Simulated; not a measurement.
# ZnGeN: what a guessed cell relaxes into, part 2 of 3

The task: take a trial cell of ZnGeN to zero force and stress.

DFT PBE, scalar-relativistic, plane waves, PAW. Earlier steps stand in the parts before.

## Step 4: Full relaxation

The end of the coarse run is made exact in the group found at a tolerance of 0.06 Å and reduced to its primitive cell.

The input, input.yaml:

```yaml
crystal:
  lattice:
    - [2.9630210954, 0.0, 0.0]
    - [-1.4815105477, 2.5660515406, 0.0]
    - [0.0, 0.0, 6.2466430977]
  atoms:
    - { symbol: Zn, position: [0.0, 0.0, 0.5735085494] }
    - { symbol: Ge, position: [0.0, 0.0, 0.1576135267] }
    - { symbol: "N", position: [0.0, 0.0, 0.8696418539] }
basis:
  ecutwfc: 420
kpoints:
  mp_grid: { grid: [18, 18, 8] }
hamiltonian:
  xc: pbe
scf:
  occupations: { method: gaussian, width: 0.1 }
output:
  forces: true
  stress: true
  eigenvalues: true
  write_density: true
  write_potential: true
  elf: true
  volumetric_format: npy
relax:
  adjacent_minimum: "off"
  f_tol: 0.01
  max_steps: 80
  cell: { stress_tol: 0.05 }
```

Command:

```console
$ dft run input.yaml --threads 1 --pin off --max-ram 2048MiB --backend cpu --events-out ev --progress --plain --runs-dir out
```

Standard output:

```text
Warning: RAYON_NUM_THREADS=1 ignored (pool sized by the plan → 1); use --threads N
[... 10 set-up lines as earlier in the session ...]
Crystal: 3 atoms, lattice volume = 47.495 Å³
Basis set: ecut = 420 eV, 921 PW (Γ), exchange–correlation on 40×40×90 points (8 copies of the dense FFT grid, shifted against one another)
Bands: 20, of which v1, the nominal top of the filled ones, is band 16 counted from 1 (15 counted from 0)
[... 2 set-up lines as earlier in the session ...]
k-points: 185 of 2592 (time reversal used)
[... 10 set-up lines as earlier in the session ...]
SCF iter   1: F=—  HF=-7994.796545 eV  |F-HF|=—  |Δ(HF+E_count)|=         —  Δρ=4.76e-3  dr2=1.83e-2  ethr=1.77e-3  ⟨swp⟩=5.4  Hψ=17855  notcnv=0
preconditioner: auto → Kerker (q_TF=auto, 2.541 Å⁻¹)  [metal: Δε(μ)=0.007 eV  Ē_g=16.418 eV  σ=0.100 eV  W_gap=0.04  n_scr=10 (ndim 8)  ℏωp=30.0 eV  f_vac=0.000  D(μ)=2.18/eV (n_scr^D=22)]
SCF iter   2: F=—  HF=-7994.794376 eV  |F-HF|=—  |Δ(HF+E_count)|=   2.17e-3  Δρ=2.70e-3  dr2=5.44e-3  ethr=5.89e-5  ⟨swp⟩=1.0  Hψ=5180  notcnv=0
SCF iter   3: F=—  HF=-7994.793861 eV  |F-HF|=—  |Δ(HF+E_count)|=   5.15e-4  Δρ=1.15e-3  dr2=4.75e-4  ethr=1.76e-5  ⟨swp⟩=2.8  Hψ=6211  notcnv=0
SCF iter   4: F=—  HF=-7994.793438 eV  |F-HF|=—  |Δ(HF+E_count)|=   4.23e-4  Δρ=3.87e-4  dr2=8.86e-5  ethr=1.53e-6  ⟨swp⟩=2.0  Hψ=6213  notcnv=0
SCF iter   5: F=—  HF=-7994.793328 eV  |F-HF|=—  |Δ(HF+E_count)|=   1.10e-4  Δρ=2.50e-4  dr2=2.57e-5  ethr=2.86e-7  ⟨swp⟩=2.0  Hψ=6493  notcnv=0
SCF iter   6: F=—  HF=-7994.793308 eV  |F-HF|=—  |Δ(HF+E_count)|=   2.02e-5  Δρ=1.24e-4  dr2=1.14e-5  ethr=8.30e-8  ⟨swp⟩=2.0  Hψ=5944  notcnv=0
SCF iter   7: F=—  HF=-7994.793306 eV  |F-HF|=—  |Δ(HF+E_count)|=   2.38e-6  Δρ=4.53e-5  dr2=8.16e-7  ethr=3.69e-8  ⟨swp⟩=2.0  Hψ=6296  notcnv=0
SCF iter   8: F=-7994.793305 eV  HF=-7994.793305 eV  |F-HF|=5.66e-8  |Δ(HF+E_count)|=   8.86e-7  Δρ=8.65e-6  dr2=7.86e-8  ethr=3.23e-10  ⟨swp⟩=6.6  Hψ=24706  notcnv=0
SCF 1 converged in 8 iterations: F = -7994.793305 eV  dr2 = 7.86e-8
relax step   1: F+E_penalty+E_count = -7994.79330469 eV  Δ(F+E_penalty+E_count) = +0.000e0 eV  max|allowed force component| = 3.810e-1 eV/Å  Δτ_max = 0.0000 Å  P = +0.110 GPa  Ω = 47.495 Å³  (8 SCF iters, dr2 threshold 1.00e-7 eV, accepted)
Crystal: 3 atoms, lattice volume = 49.091 Å³
Basis set: ecut = 420 eV, 945 PW (Γ), exchange–correlation on 40×40×90 points (8 copies of the dense FFT grid, shifted against one another)
[... 2 set-up lines as earlier in the session ...]
iter 1 solved again at ethr=3.19e-4 eV; its pass at ethr=3.10e-3 eV (dr2=9.90e-2 eV) is discarded
SCF iter   1: F=—  HF=-7994.817239 eV  |F-HF|=—  |Δ(HF+E_count)|=         —  Δρ=8.80e-3  dr2=9.89e-2  ethr=3.19e-4  ⟨swp⟩=1.0  Hψ=20871  notcnv=0
preconditioner: auto → Kerker (q_TF=auto, 2.527 Å⁻¹)  [metal: Δε(μ)=0.011 eV  Ē_g=16.316 eV  σ=0.100 eV  W_gap=0.06  n_scr=10 (ndim 8)  ℏωp=29.5 eV  f_vac=0.000  D(μ)=2.04/eV (n_scr^D=22)]
SCF iter   2: F=—  HF=-7994.809980 eV  |F-HF|=—  |Δ(HF+E_count)|=   7.26e-3  Δρ=3.76e-3  dr2=2.67e-2  ethr=3.19e-4  ⟨swp⟩=1.0  Hψ=3700  notcnv=0
SCF iter   3: F=—  HF=-7994.807209 eV  |F-HF|=—  |Δ(HF+E_count)|=   2.77e-3  Δρ=8.23e-4  dr2=1.03e-3  ethr=8.62e-5  ⟨swp⟩=1.0  Hψ=3700  notcnv=0
SCF iter   4: F=—  HF=-7994.807074 eV  |F-HF|=—  |Δ(HF+E_count)|=   1.35e-4  Δρ=3.84e-4  dr2=7.67e-5  ethr=3.32e-6  ⟨swp⟩=2.8  Hψ=6579  notcnv=0
SCF iter   5: F=—  HF=-7994.806931 eV  |F-HF|=—  |Δ(HF+E_count)|=   1.42e-4  Δρ=1.90e-4  dr2=2.28e-5  ethr=2.47e-7  ⟨swp⟩=2.0  Hψ=6272  notcnv=0
SCF iter   6: F=—  HF=-7994.806932 eV  |F-HF|=—  |Δ(HF+E_count)|=   1.87e-7  Δρ=8.39e-5  dr2=3.89e-6  ethr=7.34e-8  ⟨swp⟩=2.0  Hψ=5633  notcnv=0
SCF iter   7: F=—  HF=-7994.806930 eV  |F-HF|=—  |Δ(HF+E_count)|=   1.20e-6  Δρ=3.31e-5  dr2=6.72e-7  ethr=1.25e-8  ⟨swp⟩=2.0  Hψ=6402  notcnv=0
SCF iter   8: F=-7994.806930 eV  HF=-7994.806930 eV  |F-HF|=2.18e-8  |Δ(HF+E_count)|=   1.84e-8  Δρ=1.15e-5  dr2=4.68e-8  ethr=9.68e-10  ⟨swp⟩=9.2  Hψ=27667  notcnv=0
SCF 2 converged in 8 iterations: F = -7994.806930 eV  dr2 = 4.68e-8
relax step   2: F+E_penalty+E_count = -7994.80693046 eV  Δ(F+E_penalty+E_count) = -1.363e-2 eV  max|allowed force component| = 4.089e-1 eV/Å  Δτ_max = 0.0040 Å  P = -1.096 GPa  Ω = 49.091 Å³  energy of the carried Pulay correction = -2.340e-3 eV  (8 SCF iters, dr2 threshold 3.00e-7 eV, accepted)
Crystal: 3 atoms, lattice volume = 52.312 Å³
Basis set: ecut = 420 eV, 1029 PW (Γ), exchange–correlation on 40×40×90 points (8 copies of the dense FFT grid, shifted against one another)
SCF iter   1: F=—  HF=-7995.135116 eV  |F-HF|=—  |Δ(HF+E_count)|=         —  Δρ=4.49e-2  dr2=2.21e0  ethr=3.10e-3  ⟨swp⟩=6.0  Hψ=20043  notcnv=0
preconditioner: auto → Kerker (q_TF=auto, 2.500 Å⁻¹)  [metal: Δε(μ)=0.010 eV  Ē_g=16.427 eV  σ=0.100 eV  W_gap=0.06  n_scr=10 (ndim 8)  ℏωp=28.6 eV  f_vac=0.000  D(μ)=1.22/eV (n_scr^D=2)]
SCF iter   2: F=—  HF=-7994.883460 eV  |F-HF|=—  |Δ(HF+E_count)|=   2.52e-1  Δρ=2.06e-2  dr2=6.60e-1  ethr=3.10e-3  ⟨swp⟩=2.0  Hψ=5893  notcnv=0  defer=31
SCF iter   3: F=—  HF=-7994.814818 eV  |F-HF|=—  |Δ(HF+E_count)|=   6.86e-2  Δρ=1.17e-2  dr2=7.48e-2  ethr=2.13e-3  ⟨swp⟩=2.0  Hψ=4613  notcnv=0  defer=44
SCF iter   4: F=—  HF=-7994.808532 eV  |F-HF|=—  |Δ(HF+E_count)|=   6.29e-3  Δρ=3.40e-3  dr2=2.43e-2  ethr=2.41e-4  ⟨swp⟩=1.6  Hψ=5419  notcnv=0  defer=40
SCF iter   5: F=—  HF=-7994.807121 eV  |F-HF|=—  |Δ(HF+E_count)|=   1.41e-3  Δρ=2.76e-3  dr2=1.40e-2  ethr=7.83e-5  ⟨swp⟩=1.0  Hψ=3668  notcnv=0  defer=40
SCF iter   6: F=—  HF=-7994.805942 eV  |F-HF|=—  |Δ(HF+E_count)|=   1.18e-3  Δρ=1.26e-3  dr2=1.06e-3  ethr=4.51e-5  ⟨swp⟩=2.1  Hψ=4704  notcnv=0  defer=40
SCF iter   7: F=—  HF=-7994.805532 eV  |F-HF|=—  |Δ(HF+E_count)|=   4.10e-4  Δρ=2.32e-4  dr2=2.78e-5  ethr=3.43e-6  ⟨swp⟩=2.0  Hψ=5196  notcnv=0  defer=40
SCF iter   8: F=—  HF=-7994.805532 eV  |F-HF|=—  |Δ(HF+E_count)|=   3.94e-7  Δρ=1.25e-4  dr2=1.86e-5  ethr=8.97e-8  ⟨swp⟩=2.1  Hψ=6664  notcnv=0  defer=40
SCF iter   9: F=—  HF=-7994.805532 eV  |F-HF|=—  |Δ(HF+E_count)|=   1.65e-7  Δρ=6.36e-5  dr2=2.49e-6  ethr=5.98e-8  ⟨swp⟩=2.4  Hψ=6016  notcnv=0  defer=40
SCF iter  10: F=-7994.805531 eV  HF=-7994.805531 eV  |F-HF|=9.17e-9  |Δ(HF+E_count)|=   8.94e-7  Δρ=1.83e-5  dr2=1.46e-7  ethr=9.68e-10  ⟨swp⟩=10.4  Hψ=30878  notcnv=0
SCF 3 converged in 10 iterations: F = -7994.805531 eV  dr2 = 1.46e-7
relax step   3: F+E_penalty+E_count = -7994.80553122 eV  Δ(F+E_penalty+E_count) = +1.399e-3 eV  max|allowed force component| = 2.487e0 eV/Å  Δτ_max = 0.0502 Å  P = +3.695 GPa  Ω = 52.312 Å³  energy of the carried Pulay correction = -6.834e-3 eV  (10 SCF iters, dr2 threshold 3.00e-7 eV, accepted)
[... from here on, the SCF cycles and remarks between the steps are left out ...]
relax step   4: F+E_penalty+E_count = -7994.91548212 eV  Δ(F+E_penalty+E_count) = -1.100e-1 eV  max|allowed force component| = 1.112e0 eV/Å  Δτ_max = 0.0163 Å  P = -0.352 GPa  Ω = 56.137 Å³  energy of the carried Pulay correction = -1.181e-2 eV  (9 SCF iters, dr2 threshold 3.00e-7 eV, accepted)
relax step   5: F+E_penalty+E_count = -7994.97311681 eV  Δ(F+E_penalty+E_count) = -5.763e-2 eV  max|allowed force component| = 1.866e0 eV/Å  Δτ_max = 0.0314 Å  P = -0.186 GPa  Ω = 59.248 Å³  energy of the carried Pulay correction = -1.560e-2 eV  (9 SCF iters, dr2 threshold 3.00e-7 eV, accepted)
relax step   6: F+E_penalty+E_count = -7994.71312304 eV  Δ(F+E_penalty+E_count) = +2.600e-1 eV  max|allowed force component| = 4.012e0 eV/Å  Δτ_max = 0.1292 Å  P = +6.610 GPa  Ω = 52.710 Å³  energy of the carried Pulay correction = -7.370e-3 eV  (9 SCF iters, dr2 threshold 3.00e-7 eV, rejected (line search))
relax step   7: F+E_penalty+E_count = -7995.02030029 eV  Δ(F+E_penalty+E_count) = -4.718e-2 eV  max|allowed force component| = 4.102e-1 eV/Å  Δτ_max = 0.0260 Å  P = -1.094 GPa  Ω = 57.015 Å³  energy of the carried Pulay correction = -1.290e-2 eV  (14 SCF iters, accepted)
relax step   8: F+E_penalty+E_count = -7995.02687164 eV  Δ(F+E_penalty+E_count) = -6.571e-3 eV  max|allowed force component| = 3.643e-1 eV/Å  Δτ_max = 0.0242 Å  P = -0.215 GPa  Ω = 56.771 Å³  energy of the carried Pulay correction = -1.260e-2 eV  (7 SCF iters, dr2 threshold 3.00e-7 eV, accepted)
relax step   9: F+E_penalty+E_count = -7995.02930983 eV  Δ(F+E_penalty+E_count) = -2.438e-3 eV  max|allowed force component| = 8.376e-2 eV/Å  Δτ_max = 0.0119 Å  P = +0.180 GPa  Ω = 56.721 Å³  energy of the carried Pulay correction = -1.254e-2 eV  (7 SCF iters, dr2 threshold 3.00e-7 eV, accepted)
relax step  10: F+E_penalty+E_count = -7995.02946216 eV  Δ(F+E_penalty+E_count) = -1.523e-4 eV  max|allowed force component| = 2.654e-3 eV/Å  Δτ_max = 0.0017 Å  P = -0.013 GPa  Ω = 56.751 Å³  energy of the carried Pulay correction = -1.258e-2 eV  (6 SCF iters, dr2 threshold 3.00e-7 eV, accepted)
relax step  11: F+E_penalty+E_count = -7995.10994757 eV  Δ(F+E_penalty+E_count) = -8.049e-2 eV  max|allowed force component| = 1.289e-2 eV/Å  Δτ_max = 0.0000 Å  P = +1.702 GPa  Ω = 56.751 Å³  stress off target by 2.48e0 GPa  SCF on the basis re-selected at this cell (its energy is not comparable with the rows above)  (10 SCF iters)
relax step  12: F+E_penalty+E_count = -7995.13488835 eV  Δ(F+E_penalty+E_count) = -2.494e-2 eV  max|allowed force component| = 6.375e-2 eV/Å  Δτ_max = 0.0018 Å  P = +0.747 GPa  Ω = 59.202 Å³  energy of the carried Pulay correction = -3.219e-3 eV  (7 SCF iters, dr2 threshold 3.00e-7 eV, accepted)
relax step  13: F+E_penalty+E_count = -7995.14232412 eV  Δ(F+E_penalty+E_count) = -7.436e-3 eV  max|allowed force component| = 1.944e-2 eV/Å  Δτ_max = 0.0016 Å  P = +0.139 GPa  Ω = 61.691 Å³  energy of the carried Pulay correction = -6.370e-3 eV  (6 SCF iters, dr2 threshold 3.00e-7 eV, accepted)
relax step  14: F+E_penalty+E_count = -7995.14190990 eV  Δ(F+E_penalty+E_count) = +4.142e-4 eV  max|allowed force component| = 3.433e-2 eV/Å  Δτ_max = 0.0007 Å  P = -0.121 GPa  Ω = 62.134 Å³  energy of the carried Pulay correction = -6.899e-3 eV  (6 SCF iters, dr2 threshold 4.92e-8 eV, accepted)
relax step  15: F+E_penalty+E_count = -7995.14202930 eV  Δ(F+E_penalty+E_count) = -1.194e-4 eV  max|allowed force component| = 5.519e-4 eV/Å  Δτ_max = 0.0004 Å  P = +0.000 GPa  Ω = 62.069 Å³  energy of the carried Pulay correction = -6.830e-3 eV  (4 SCF iters, dr2 threshold 2.94e-7 eV, accepted)
relax step  16: F+E_penalty+E_count = -7995.15331426 eV  Δ(F+E_penalty+E_count) = -1.128e-2 eV  max|allowed force component| = 1.400e-3 eV/Å  Δτ_max = 0.0000 Å  P = +0.232 GPa  Ω = 62.069 Å³  stress off target by 3.03e-1 GPa  SCF on the basis re-selected at this cell (its energy is not comparable with the rows above)  (9 SCF iters)
relax step  17: F+E_penalty+E_count = -7995.15323112 eV  Δ(F+E_penalty+E_count) = +8.314e-5 eV  max|allowed force component| = 4.901e-4 eV/Å  Δτ_max = 0.0001 Å  P = +0.059 GPa  Ω = 62.807 Å³  energy of the carried Pulay correction = -9.515e-4 eV  (5 SCF iters, dr2 threshold 2.30e-7 eV, accepted)
relax step  18: F+E_penalty+E_count = -7995.15294443 eV  Δ(F+E_penalty+E_count) = +2.867e-4 eV  max|allowed force component| = 8.717e-5 eV/Å  Δτ_max = 0.0000 Å  P = +0.002 GPa  Ω = 63.071 Å³  energy of the carried Pulay correction = -1.305e-3 eV  (5 SCF iters, dr2 threshold 1.56e-8 eV, accepted)
iter 1 solved again at ethr=1.96e-7 eV; its pass at ethr=3.10e-3 eV (dr2=6.08e-5 eV) is discarded
SCF iter   1: F=—  HF=-7995.149842 eV  |F-HF|=—  |Δ(HF+E_count)|=         —  Δρ=5.74e-4  dr2=6.54e-6  ethr=1.96e-7  ⟨swp⟩=2.4  Hψ=26413  notcnv=0
preconditioner: auto → LDOS  [metal: Δε(μ)=0.017 eV  Ē_g=16.177 eV  σ=0.100 eV  W_gap=0.09  n_scr=22 (ndim 8)  ℏωp=26.0 eV  f_vac=0.019  D(μ)=1.00/eV (n_scr^D=2)  β→1.0]
SCF iter   2: F=—  HF=-7995.154295 eV  |F-HF|=—  |Δ(HF+E_count)|=   4.45e-3  Δρ=6.90e-5  dr2=3.88e-6  ethr=2.11e-8  ⟨swp⟩=2.0  Hψ=5665  notcnv=0
SCF iter   3: F=—  HF=-7995.154293 eV  |F-HF|=—  |Δ(HF+E_count)|=   2.21e-6  Δρ=2.24e-5  dr2=2.02e-7  ethr=1.25e-8  ⟨swp⟩=2.2  Hψ=5554  notcnv=0
SCF iter   4: F=—  HF=-7995.154295 eV  |F-HF|=—  |Δ(HF+E_count)|=   2.19e-6  Δρ=1.78e-5  dr2=1.05e-7  ethr=6.53e-10  ⟨swp⟩=2.0  Hψ=5472  notcnv=0
SCF iter   5: F=—  HF=-7995.154295 eV  |F-HF|=—  |Δ(HF+E_count)|=   2.20e-8  Δρ=3.92e-6  dr2=1.19e-8  ethr=3.38e-10  ⟨swp⟩=2.0  Hψ=5021  notcnv=0
SCF iter   6: F=—  HF=-7995.154295 eV  |F-HF|=—  |Δ(HF+E_count)|=   2.69e-9  Δρ=1.57e-6  dr2=1.61e-9  ethr=3.83e-11  ⟨swp⟩=2.2  Hψ=4643  notcnv=0
SCF iter   7: F=—  HF=-7995.154295 eV  |F-HF|=—  |Δ(HF+E_count)|=   1.27e-9  Δρ=4.13e-7  dr2=9.33e-11  ethr=5.19e-12  ⟨swp⟩=2.9  Hψ=5700  notcnv=0
SCF iter   8: F=-7995.154295 eV  HF=-7995.154295 eV  |F-HF|=9.09e-13  |Δ(HF+E_count)|=  2.36e-11  Δρ=9.54e-8  dr2=6.27e-12  ethr=1.00e-12  ⟨swp⟩=6.1  Hψ=17283  notcnv=0
SCF 19 converged in 8 iterations: F = -7995.154295 eV  dr2 = 6.27e-12
relax step  19: F+E_penalty+E_count = -7995.15429527 eV  Δ(F+E_penalty+E_count) = -1.351e-3 eV  max|allowed force component| = 2.392e-4 eV/Å  Δτ_max = 0.0000 Å  P = +0.009 GPa  Ω = 63.071 Å³  stress off target by 1.82e-2 GPa  SCF on the basis re-selected at this cell (its energy is not comparable with the rows above)  (8 SCF iters)
basis re-selected at this cell: Δ(F+E_penalty+E_count) = -1.351e-3 eV, ΔP = +0.008 GPa vs the last step (what re-selecting the basis moved, of the pressure what is left beyond the Pulay correction that the steps carried, after the strain that the cell walked since its last selection, with what the two solves' SCF thresholds leave and, on support functions, any second-order correction that the steps lacked; it is no measure of the basis error at this ecutwfc). This SCF's stress stands 1.82e-2 GPa from its target on what of the cell is left free (relax.cell.stress_tol is 5.00e-2 GPa) and its largest allowed force component is 2.39e-4 eV/Å (relax.f_tol is 1.00e-2 eV/Å): within both
SCF converged after 8 iterations
Free energy (F): -7995.154295 eV
Harris-Foulkes:  -7995.154295 eV  (|F-HF|=9.09e-13)
Internal energy: -7995.149280 eV  (E = F + TS)
E sigma→0 (E₀):  -7995.151788 eV
Entropy (-TS):   -0.005015 eV (-1.672 meV/atom)
Fermi energy:    5.096037 eV
--- Per-component energies (eV) ---
  E_band       = -227.099026
  E_kinetic    = 366.469035
  E_local      = -4874.581553  (includes V_loc(G=0)·N_el)
  E_nonlocal   = 1076.244013
  E_hartree    = 2057.899467
  E_xc         = -269.334927
  E_vxc        = -188.023710  (∫ρ·V_xc dr)
  E_paw        = -3971.574033  (= ΣΔE_a)
  E_vpaw       = -723.005822  (= ΣTr[D̂ρ^β])
  E_aug_tail   = 0.000008  (compensation charges beyond the density's cutoff)
  E_ewald      = -2380.271290
  E_smearing   = -0.005015  (= −TS)
  E_closure    = 0.000000  (closes the sum)
  Σ components = -7995.154295   (vs F -7995.154295, Δ=0.00e0)
--- Forces (eV/Å), atoms counted from 1 ---
  atom   1  Zn     0.00000000     0.00000000     0.00024775
  atom   2  Ge    -0.00000000     0.00000000    -0.00012715
  atom   3  N      0.00000000    -0.00000000    -0.00009492
  max |Σ_I F_I| component: 2.57e-5 eV/Å
--- Stress (GPa, compression-positive) ---
        0.018242       0.000000       0.000000
       -0.000000       0.018242       0.000000
        0.000000       0.000000      -0.007993
  P = ⅓ Tr σ = 0.0095 GPa (0.095 kbar)
--- Band table (eV; the first three rows and the last of 185) ---
  k-point 0: bands = ["-19.7662", "-19.6563", "-19.6563", "-19.5348", "-19.5348", "-9.7062", "-3.6084", "-2.9266", "-2.3731", "-2.3731", "-2.3234", "-2.3234", "-0.9284", "4.1132", "4.1132", "6.9425", "9.4847", "10.3437", "10.3437", "14.3154"]
  k-point 1: bands = ["-19.7659", "-19.6563", "-19.6563", "-19.5348", "-19.5348", "-9.6959", "-3.9758", "-2.5998", "-2.3752", "-2.3752", "-2.3233", "-2.3233", "-0.7466", "4.1346", "4.1346", "6.4113", "9.9103", "10.2290", "10.2290", "14.2305"]
  k-point 2: bands = ["-19.7652", "-19.6563", "-19.6563", "-19.5347", "-19.5347", "-9.6704", "-4.4556", "-2.3803", "-2.3803", "-2.3233", "-2.3233", "-2.2697", "-0.1905", "4.1872", "4.1872", "5.3603", "9.9759", "9.9759", "10.6717", "13.8905"]
  k-point 184: bands = ["-19.7567", "-19.6480", "-19.6480", "-19.5399", "-19.5399", "-9.2005", "-4.0446", "-2.4877", "-2.4877", "-2.2846", "-2.2846", "-0.6785", "1.8052", "2.5444", "2.5444", "4.5382", "4.5382", "7.2119", "9.7838", "9.7838"]
--- Relaxed structure (16 steps of the walk, 15 accepted, 3 SCFs on fresh bases) ---
  F+E_penalty+E_count = -7995.15429527 eV   max|allowed force component| = 2.392e-4 eV/Å   (the final SCF, on the basis selected at the relaxed cell)
  cell:  # Å, volume = 63.0706 Å³
    - [3.5495816772922226, -7.143492813220173e-33, 1.3236471977437385e-32]
    - [-1.7747908386461113, 3.074027905342842, 5.853866672768637e-18]
    - [-1.7274610021803577e-32, 1.42503045118109e-17, 5.780187671330234]
  atoms:
    - { symbol: Zn, position: [-1.8580276706479627e-19, -3.716055341295914e-19, 0.5652587787380017] }
    - { symbol: Ge, position: [1.0730191740666857e-19, 2.1460383481333627e-19, 0.1623778056404153] }
    - { symbol: N, position: [7.850084965812707e-20, 1.5700169931625338e-19, 0.8731273456215832] }
```

Wall time 6.9 min (1 thread of Arm Neoverse V2, shared host); peak memory 0.54 GiB.

Step by step:

| step | E - E(step 1) (eV/cell) | largest force component (eV/Å) | pressure (GPa) | volume (Å³) |
| --- | --- | --- | --- | --- |
| 1 | 0.0000 | 0.3810 | 0.11 | 47.49 |
| 2 | -0.0136 | 0.4089 | -1.10 | 49.09 |
| 3 | -0.0122 | 2.4870 | 3.69 | 52.31 |
| 4 | -0.1222 | 1.1124 | -0.35 | 56.14 |
| 5 | -0.1798 | 1.8656 | -0.19 | 59.25 |
| 6 | 0.0802 | 4.0117 | 6.61 | 52.71 |
| 7 | -0.2270 | 0.4102 | -1.09 | 57.02 |
| 8 | -0.2336 | 0.3643 | -0.22 | 56.77 |
| 9 | -0.2360 | 0.0838 | 0.18 | 56.72 |
| 10 | -0.2362 | 0.0027 | -0.01 | 56.75 |
| 11 | -0.3166 | 0.0129 | 1.70 | 56.75 |
| 12 | -0.3416 | 0.0637 | 0.75 | 59.20 |
| 13 | -0.3490 | 0.0194 | 0.14 | 61.69 |
| 14 | -0.3486 | 0.0343 | -0.12 | 62.13 |
| 15 | -0.3487 | 0.0006 | 0.00 | 62.07 |
| 16 | -0.3600 | 0.0014 | 0.23 | 62.07 |
| 17 | -0.3599 | 0.0005 | 0.06 | 62.81 |
| 18 | -0.3596 | 0.0001 | 0.00 | 63.07 |
| 19 | -0.3610 | 0.0002 | 0.01 | 63.07 |

Step 1 is the start. Steps 11, 16, 19 each repeat the geometry before them on a plane-wave basis chosen anew, so the energy can jump there without any move. Step 6 was tried and not accepted. The walk judges its steps with a correction for the finite basis (Pulay term) that this column leaves out, so accepted steps can climb here and lower ones be refused.

|  | before | after | change |
| --- | --- | --- | --- |
| a (Å) | 2.963 | 3.550 | +19.8 % |
| b (Å) | 2.963 | 3.550 | +19.8 % |
| c (Å) | 6.247 | 5.780 | -7.5 % |
| volume (Å³/atom) | 15.83 | 21.02 | +32.8 % |
| shortest distance (Å) | 1.799 | 1.672 | -7.1 % |
| space group (0.01 Å) | P6mm | P6mm | same |

The end holds layers, chains or molecules that no bond joins, and this functional has no dispersion term, so the space between them comes out too large.

The run keeps the 12 symmetry operations of the start, so it could not have lowered the symmetry.

Density in a lattice plane of the grid's cell (edges 3.55 and 5.78 Å, at 0.000 of the third edge), which holds Zn and Ge and N.

Values in e/Å³, 12 rows by 8 columns:
```
 3.39  2.15  0.46  0.09  0.03  0.09  0.46  2.15
 3.43  2.18  0.44  0.08  0.03  0.08  0.44  2.18
 1.33  0.81  0.25  0.07  0.03  0.07  0.25  0.81
 2.72  1.07  0.25  0.07  0.04  0.07  0.25  1.07
39.22  6.56  0.48  0.10  0.06  0.10  0.48  6.56
12.31  2.72  0.36  0.09  0.05  0.09  0.36  2.72
 0.67  0.45  0.19  0.08  0.05  0.08  0.19  0.45
 0.61  0.45  0.21  0.09  0.05  0.09  0.21  0.45
 5.18  1.59  0.35  0.12  0.07  0.12  0.35  1.59
52.76  7.89  0.51  0.14  0.09  0.14  0.51  7.89
 8.41  2.06  0.36  0.11  0.06  0.11  0.36  2.06
 1.56  0.93  0.31  0.09  0.04  0.09  0.31  0.93
```
Columns run along the first of these edges and rows up along the second, over one cell in 8 and 12 even steps from the bottom left corner. Atoms in the plane (fractional): Zn at (1.00, 0.57), Ge at (0.00, 0.16), N at (0.00, 0.87).

ELF in the same plane.

Values, 12 rows by 8 columns:
```
0.29 0.74 0.73 0.27 0.02 0.27 0.73 0.74
0.30 0.76 0.74 0.26 0.02 0.26 0.74 0.76
0.71 0.66 0.49 0.17 0.03 0.17 0.49 0.66
0.08 0.15 0.18 0.14 0.07 0.14 0.18 0.15
0.00 0.03 0.19 0.16 0.10 0.16 0.19 0.03
0.01 0.07 0.19 0.18 0.13 0.18 0.19 0.07
0.23 0.24 0.27 0.21 0.12 0.21 0.27 0.24
0.61 0.62 0.59 0.31 0.12 0.31 0.59 0.62
0.17 0.34 0.48 0.39 0.15 0.39 0.48 0.34
0.04 0.09 0.36 0.38 0.15 0.38 0.36 0.09
0.11 0.23 0.35 0.30 0.10 0.30 0.35 0.23
0.69 0.67 0.57 0.24 0.04 0.24 0.57 0.67
```
Columns run along the first of these edges and rows up along the second, over one cell in 8 and 12 even steps from the bottom left corner. Atoms in the plane (fractional): Zn at (1.00, 0.57), Ge at (0.00, 0.16), N at (0.00, 0.87).

Both are smooth fields of the valence electrons: close to the nuclei they are not physical.

Outside the cores ELF peaks at 0.82 beside N, off the lines to its neighbours, 0.7 Å from N; 0.65 beside Ge, off the lines to its neighbours, 1.2 Å from Ge.

(Part 2 of 3 ends here.)
